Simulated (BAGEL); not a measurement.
# HF/6-311+G(d,p) (density fitting with qzvpp-jkfit) run of AlF3 (SMILES [F][Al]([F])[F])

What is the energy change on altering one bond length of AlF3 at HF/6-311+G** (density fitting with qzvpp-jkfit)? 

The calculation is run with BAGEL 1.2.2.

1 further run of the same task is left out (set aside as unsound or not needed).

### Step 1. Starting point

AlF3: 4 atoms, total charge 0, spin state singlet. SMILES: `[F][Al]([F])[F]`. The shape comes from GFN2-xTB, which is rough for such elements, and wasn't checked as a minimum.

Bond lengths: Al1–F2 1.631 Å, Al1–F3 1.631 Å, Al1–F4 1.631 Å. Angles: F2–Al1–F3 120.0°, F2–Al1–F4 120.0°, F3–Al1–F4 120.0°.

### Step 2. A single-point energy at HF/6-311+G(d,p) (density fitting with qzvpp-jkfit)

Contents of input.json:

```json
{ "bagel": [

{
  "title": "molecule",
  "basis": "6-311+gss.json",
  "df_basis": "qzvpp-jkfit",
  "angstrom": true,
  "geometry": [
    { "atom": "Al", "xyz": [      -0.000200,      -0.000290,      -0.001260 ] },
    { "atom": "F", "xyz": [       1.630840,      -0.027090,       0.013490 ] },
    { "atom": "F", "xyz": [      -0.791540,       1.425990,      -0.016640 ] },
    { "atom": "F", "xyz": [      -0.839100,      -1.398610,       0.004400 ] }
  ]
},

{ "title": "hf" },

{ "title": "print", "file": "orbitals.molden", "orbitals": true }

]}
```

The basis set 6-311+G** is read from a file made from the Basis Set Exchange's data (not shown).

Started as:

```
$ BAGEL_NUM_THREADS=1 BAGEL input.json > input.out
```

The program printed:

```text
* using 1 threads per process

  ===============================================================
  ===============================================================

  *** Geometry ***

  { "atom" : "Al", "xyz" : [     -0.000378,     -0.000548,     -0.002381 ] },
  { "atom" : "F", "xyz" : [      3.081841,     -0.051193,      0.025492 ] },
  { "atom" : "F", "xyz" : [     -1.495794,      2.694731,     -0.031445 ] },
  { "atom" : "F", "xyz" : [     -1.585669,     -2.642990,      0.008315 ] },

  Number of auxiliary basis functions:      359

  Since a DF basis is specified, we compute 2- and 3-index integrals:
    o Being stored without compression. Storage requirement is 0.026 GB

  Number of basis functions:       96
  Number of electrons      :       40

    * METHOD: MOLECULE                             0.10

  *** RHF ***

  === Nuclear Repulsion ===
   159.3952553357

      * DIIS with orbital gradients will be used.

  === RHF iteration (6-311+gss.json) ===
      0       -540.05765382          0.04326173           0.04
      1       -540.31482197          0.03256202           0.04
      2       -540.55269334          0.00099844           0.04
      3       -540.55324511          0.00015768           0.04
      4       -540.55326056          0.00003854           0.04
      5       -540.55326150          0.00001082           0.04
      6       -540.55326158          0.00000229           0.04
      7       -540.55326158          0.00000102           0.04
      8       -540.55326158          0.00000020           0.04
      9       -540.55326158          0.00000005           0.04
     10       -540.55326158          0.00000003           0.04
     11       -540.55326158          0.00000001           0.04
    * SCF iteration converged.

    * Permanent dipole moment:
           (    0.001191,     0.001655,     0.006170) a.u.

    * METHOD: HF                                   0.59

    * METHOD: PRINT                                0.01

  ===============================================================
```

Run time: 0.88 s. Hardware: 1 thread of Arm Neoverse V2, shared host; peak memory 0.098 GiB.

### Step 3. The distorted shape

Contents of hf.json:

```json
{ "bagel" : [

{
  "title" : "molecule",
  "basis" : "6-311+gss.json",
  "df_basis" : "qzvpp-jkfit",
  "angstrom" : true,
  "geometry" : [
    { "atom" : "Al", "xyz" : [    0.125650,    0.209483,   -0.002109 ] },
    { "atom" : "F", "xyz" : [    1.756690,    0.182683,    0.012641 ] },
    { "atom" : "F", "xyz" : [   -0.665690,    1.635763,   -0.017489 ] },
    { "atom" : "F", "xyz" : [   -0.839100,   -1.398610,    0.004400 ] }
  ]
},
{ "title" : "hf" },
{ "title" : "print", "file" : "orbitals.molden", "orbitals" : true }

]}
```

The basis set 6-311+G** is read from a file made from the Basis Set Exchange's data (not shown).

Started as:

```
$ BAGEL_NUM_THREADS=1 BAGEL hf.json > hf.out
```

The program printed:

```text
* using 1 threads per process

  ===============================================================
  ===============================================================

  *** Geometry ***

  { "atom" : "Al", "xyz" : [      0.237444,      0.395865,     -0.003985 ] },
  { "atom" : "F", "xyz" : [      3.319663,      0.345221,      0.023888 ] },
  { "atom" : "F", "xyz" : [     -1.257972,      3.091144,     -0.033049 ] },
  { "atom" : "F", "xyz" : [     -1.585669,     -2.642990,      0.008315 ] },

  Number of auxiliary basis functions:      359

  Since a DF basis is specified, we compute 2- and 3-index integrals:
    o Being stored without compression. Storage requirement is 0.026 GB

  Number of basis functions:       96
  Number of electrons      :       40

    * METHOD: MOLECULE                             0.11

  *** RHF ***

  === Nuclear Repulsion ===
   152.3026875558

      * DIIS with orbital gradients will be used.

  === RHF iteration (6-311+gss.json) ===
      0       -540.01150912          0.04389298           0.04
      1       -540.25172562          0.03471222           0.04
      2       -540.52702634          0.00130443           0.04
      3       -540.52765471          0.00072170           0.04
      4       -540.52780409          0.00010565           0.04
      5       -540.52781022          0.00002650           0.04
      6       -540.52781076          0.00000730           0.04
      7       -540.52781080          0.00000183           0.04
      8       -540.52781081          0.00000048           0.04
      9       -540.52781081          0.00000022           0.04
     10       -540.52781081          0.00000008           0.04
     11       -540.52781081          0.00000003           0.04
     12       -540.52781081          0.00000001           0.04
    * SCF iteration converged.

    * Permanent dipole moment:
           (   -0.216311,    -0.360882,     0.007553) a.u.

    * METHOD: HF                                   0.63

    * METHOD: PRINT                                0.01

  ===============================================================
```

Run time: 0.92 s. Hardware: 1 thread of Arm Neoverse V2, shared host; peak memory 0.099 GiB.

### Step 4. What came out

At HF/6-311+G** (density fitting with qzvpp-jkfit):

| quantity | value |
| --- | --- |
| first shape: total energy | -540.55326 Eh |
| first shape: dipole moment | 0.02 D |
| first shape: HOMO energy | -17.36 eV |
| first shape: LUMO energy | 0.61 eV |
| first shape: HOMO–LUMO gap | 17.97 eV |
| distorted shape: total energy | -540.52781 Eh |
| distorted shape: dipole moment | 1.07 D |
| distorted shape: HOMO energy | -16.64 eV |
| distorted shape: LUMO energy | 0.29 eV |
| distorted shape: HOMO–LUMO gap | 16.94 eV |
| energy change with the Al1–F4 bond stretched from 1.631 to 1.875 Å | 0.693 eV |

**Reading.** With the Al1–F4 bond stretched from 1.631 to 1.875 Å the energy rises by 0.69 eV (16.0 kcal/mol). The first shape isn't relaxed at this level, so the change isn't measured from a minimum.
